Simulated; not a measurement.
What does this script print? It uses the DFT code, driven from Python.

`geh4o.py`:
```python
# -*- coding: utf-8 -*-
"""Energy of GeH4O against one bond angle."""

import dft as az
from ase import Atoms

BASIS_SET = "def2-SVP"
XC = "pbe0"
FMAX = 0.02
METHOD = "ccsd_t"

atoms = Atoms(["O", "Ge", "H", "H", "H", "H"], positions=[
    (0.5031, -1.3169, 0.4516),
    (-0.2874, 0.2229, -0.2027),
    (1.2418, -0.9641, 0.8891),
    (-1.5165, -0.115, -0.961),
    (0.7087, 0.9073, -1.193),
    (-0.6076, 1.2019, 0.9699),
])

# start the scan from a relaxed geometry
first = (
    az.Crystal.molecule_from_ase(atoms).calculation()
    .basis(gaussian=BASIS_SET)
    .functional(XC)
    .relax(force_tolerance=FMAX, max_steps=80)
)
atoms.positions = first.run(threads=1, pin="off").report["positions_ang"]

rows = []
for angle in [85, 95, 105, 115, 125, 140, 160]:
    bent = atoms.copy()
    bent.set_angle(1, 0, 2, angle, indices=[2])
    setup = az.Crystal.molecule_from_ase(bent).calculation().basis(gaussian=BASIS_SET).correlation(METHOD)
    rows.append((angle, setup.run(threads=1, pin="off").report["free_energy_ev"]))
floor = min(e for _, e in rows)
for angle, e in rows:
    print(f"angle Ge1-O0-H2 = {angle:3d} deg   {1000 * (e - floor):9.1f} meV")
```

Running `python geh4o.py` prints:
```text
angle Ge1-O0-H2 =  85 deg       392.2 meV
angle Ge1-O0-H2 =  95 deg       142.1 meV
angle Ge1-O0-H2 = 105 deg        20.9 meV
angle Ge1-O0-H2 = 115 deg         0.0 meV
angle Ge1-O0-H2 = 125 deg        55.3 meV
angle Ge1-O0-H2 = 140 deg       229.8 meV
angle Ge1-O0-H2 = 160 deg       501.8 meV
```

Caveats:
- The scan is rigid, and the energies are electronic, in a modest basis. The zero is the lowest point of the grid, which needn't be the minimum.
- The start is relaxed with a density functional and scanned with the wavefunction method, so it isn't exactly that method's minimum.
- Timing: 21 s on 1 thread of Arm Neoverse V2, with other jobs on the host, peak memory 0.24 GiB.
